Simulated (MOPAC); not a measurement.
**C2H8GeSi (SMILES C=C[SiH2][GeH3]): PM7**

What is the vertical ionisation energy of C2H8GeSi at PM7? 

The calculation is run with MOPAC 23.2.5.

2 further runs of the same task are left out: 1 that didn't finish, 1 set aside as unsound or not needed.

## 1. The molecule

The species is C2H8GeSi (12 atoms), meant as a singlet with charge 0. As SMILES, `C=C[SiH2][GeH3]`. The shape was relaxed beforehand at PM7. This is one conformer, not always the lowest.

Bond lengths: C1–C2 1.334 Å, C2–Si3 1.809 Å, Si3–Ge4 2.367 Å, C1–H5 1.086 Å, C1–H6 1.083 Å, C2–H7 1.106 Å, Si3–H8 1.455 Å, Si3–H9 1.456 Å, Ge4–H10 1.517 Å, Ge4–H11 1.516 Å, Ge4–H12 1.517 Å. Some angles: C1–C2–Si3 125.5°, C2–Si3–Ge4 108.3°, C1–C2–H7 119.5°, Si3–C2–H7 115.0°, C2–C1–H5 122.5°, C2–C1–H6 126.7°, C2–Si3–H8 112.0°, C2–Si3–H9 109.9°, Ge4–Si3–H8 109.0°, Ge4–Si3–H9 109.2°.

## 2. Vibrational wavenumbers at PM7

Contents of run.mop:

```
THERMO FORCE SINGLET PM7 AUX(PRECISION=6) T=10M THREADS=1


C -1.920879 1 1.172570 1 0.476499 1
C -0.722552 1 0.735722 1 0.866998 1
Si -0.005951 1 -0.873059 1 0.452865 1
Ge 1.724059 1 -0.530573 1 -1.125746 1
H -2.294385 1 2.159444 1 0.734387 1
H -2.645511 1 0.629451 1 -0.118235 1
H -0.079009 1 1.389246 1 1.484686 1
H -0.993334 1 -1.778774 1 -0.114818 1
H 0.552883 1 -1.489112 1 1.648445 1
H 2.774557 1 0.371663 1 -0.506974 1
H 2.338852 1 -1.864525 1 -1.502299 1
H 1.126824 1 0.133292 1 -2.352395 1
```

On the command line:

```sh
$ mopac run.mop
```

run.out:

```text
MOPAC v23.2.5
PM7 CALCULATION RESULTS
[...]
           Empirical Formula: C2 H8 Si Ge  =    12 atoms
      MOLECULAR POINT GROUP   :   C1
[...]
 DIPOLE           X         Y         Z       TOTAL
 POINT-CHG.    -0.189     0.174    -0.310     0.403
 HYBRID        -0.235    -0.564     0.539     0.815
 SUM           -0.424    -0.389     0.229     0.620
          GRADIENT NORM =   0.25716
[...]
          ZERO POINT ENERGY      49.418 KCAL/MOL
[...]
 FREQUENCY            49.81         C  1 -- Si 3         +22.9% (897.3%)      1.0%
[...]
 FREQUENCY            59.01         Ge 4 -- H 11         +24.0% (575.0%)      0.8%
[...]
 FREQUENCY          2306.32         Si 3 -- H  8         +90.5% ( 95.0%)     99.8%
[...]
 FREQUENCY          2686.06         C  2 -- H  7         +41.1% ( 65.9%)     99.6%
[...]
 FREQUENCY          2713.13         C  2 -- H  7         +54.6% ( 75.0%)     99.9%
[...]
 FREQUENCY          2771.78         C  1 -- H  6         +50.9% ( 71.2%)     95.7%
[...]
   TEMP. (K)   PARTITION FUNCTION   H.O.F.    ENTHALPY  HEAT CAPACITY ENTROPY
                                   KCAL/MOL   CAL/MOLE    CAL/K/MOL  CAL/K/MOL
 298.00  VIB.     0.1210D+03                  3056.4710    20.9211    19.7863
         ROT.     0.2198D+06                   888.2803     2.9808    27.4243
         INT.     0.2659D+08                  3944.7513    23.9019    47.2106
         TRA.     0.1479D+28                  1480.4672     4.9680    40.5605
         TOT.                       20.489    5425.2185    28.8699    87.7710
 200.00  VIB.     0.2253D+02                  1347.8354    13.7486    12.9288
         ROT.     0.1208D+06                   596.1613     2.9808    26.2356
[...]
           FORCE CONSTANT IN CARTESIAN COORDINATES (Millidynes/A)
    ATOM   CHEMICAL       X               Y               Z
   NUMBER   SYMBOL  FORCE CONSTANT  FORCE CONSTANT  FORCE CONSTANT
      1       C       14.256087        6.247181        2.252604
      2       C       13.733902        5.519541        1.875160
      3      Si        4.444726        4.629480        3.851573
      4      Ge        2.963104        3.024747        2.692568
      5       H        1.899106        3.053646        0.366519
      6       H        2.132347        2.838082        0.372513
      7       H        1.711768        3.189295        0.379349
      8       H        1.029106        2.192949        0.341009
      9       H        1.711146        0.301987        1.530597
     10       H        0.899278        1.738412        0.291371
[...]
 * JOB ENDED NORMALLY *
[...]
```

It took 0.36 s on 1 thread of Intel Xeon Platinum 8259CL at 2.50GHz (Skylake/Cascade Lake), shared host.

## 3. The doublet cation: the energy at PM7

Changes to run.mop since step 2:

```diff
@@ -1,3 +1,3 @@
-THERMO FORCE SINGLET PM7 AUX(PRECISION=6) T=10M THREADS=1
-
+PM7 CHARGE=1 1SCF UHF DISP DOUBLET AUX(PRECISION=6) T=10M THREADS=1
+C2H8GeSi charge 1
```

On the command line:

```sh
$ mopac run.mop
```

run.out, shortened:

```text
MOPAC v23.2.5
PM7 CALCULATION RESULTS
[...]
           Empirical Formula: C2 H8 Si Ge  =    12 atoms
      MOLECULAR POINT GROUP   :   C1
[...]
     SCF FIELD WAS ACHIEVED
[...]
                              SUM =        242.32587 KCAL/MOL = FINAL HEAT OF FORMATION
          TOTAL ENERGY            =       -532.47118 EV
          ELECTRONIC ENERGY       =      -1801.44859 EV
          CORE-CORE REPULSION     =       1268.97741 EV
          COSMO AREA              =        148.01 SQUARE ANGSTROMS
          COSMO VOLUME            =        144.10 CUBIC ANGSTROMS
          IONIZATION POTENTIAL    =         14.986175 EV
          ALPHA SOMO LUMO (EV)    =        -14.986 -5.905
          BETA  SOMO LUMO (EV)    =        -15.476 -9.331
          NO. OF ALPHA ELECTRONS  =         12
          NO. OF BETA  ELECTRONS  =         11
          MOLECULAR WEIGHT        =        132.7607         POINT GROUP:  C1
[...]
                             CARTESIAN COORDINATES
   1    C       -1.920879000     1.172570000     0.476499000
[...]
              NET ATOMIC CHARGES AND DIPOLE CONTRIBUTIONS
  ATOM NO.   TYPE          CHARGE      No. of ELECS.   s-Pop       p-Pop       d-Pop
    1          C          -0.042076        4.0421     1.12268     2.91939
    2          C          -0.328803        4.3288     1.10505     3.22375
    3         Si           0.146066        3.8539     0.91827     2.79000     0.14566
    4         Ge           0.107188        3.8928     1.07431     2.81850
    5          H           0.177223        0.8228     0.82278
    6          H           0.166750        0.8332     0.83325
    7          H           0.201173        0.7988     0.79883
    8          H           0.108584        0.8914     0.89142
    9          H           0.121390        0.8786     0.87861
   10          H           0.111181        0.8888     0.88882
   11          H           0.124666        0.8753     0.87533
   12          H           0.106658        0.8933     0.89334
 DIPOLE           X         Y         Z       TOTAL
 POINT-CHG.    -1.873     0.222     0.702     2.013
 HYBRID         0.076     0.550    -0.138     0.572
 SUM           -1.797     0.772     0.564     2.036
[...]
                    (S**2)  =    0.766649
[...]
 * JOB ENDED NORMALLY *
[...]
```

Run time: 0.04 s. Hardware: 1 thread of Intel Xeon Platinum 8259CL at 2.50GHz (Skylake/Cascade Lake), shared host.

## 4. Results

Level: PM7.

| quantity | value |
| --- | --- |
| run 2, PM7: heat of formation | 20.5 kcal/mol |
| run 2, PM7: lowest harmonic wavenumber | 50 cm⁻¹ |
| run 2, PM7: highest harmonic wavenumber | 2772 cm⁻¹ |
| run 2, PM7: zero-point energy | 206.8 kJ/mol |
| doublet cation: total energy | -19.56795 Eh |
| doublet cation: HOMO energy (over α and β) | -14.99 eV |
| doublet cation: LUMO energy (over α and β) | -9.33 eV |
| doublet cation: dispersion energy | -1.68 kJ/mol |
| doublet cation: heat of formation | 242.3 kcal/mol |
| doublet cation: ⟨S²⟩ | 0.767 |
| vertical ionisation energy (to the doublet cation) | 9.620 eV |

What this shows: Removing an electron at fixed nuclei costs 9.62 eV (222 kcal/mol). All 30 modes (run 2, PM7) are real, so the shape is a minimum at this level.
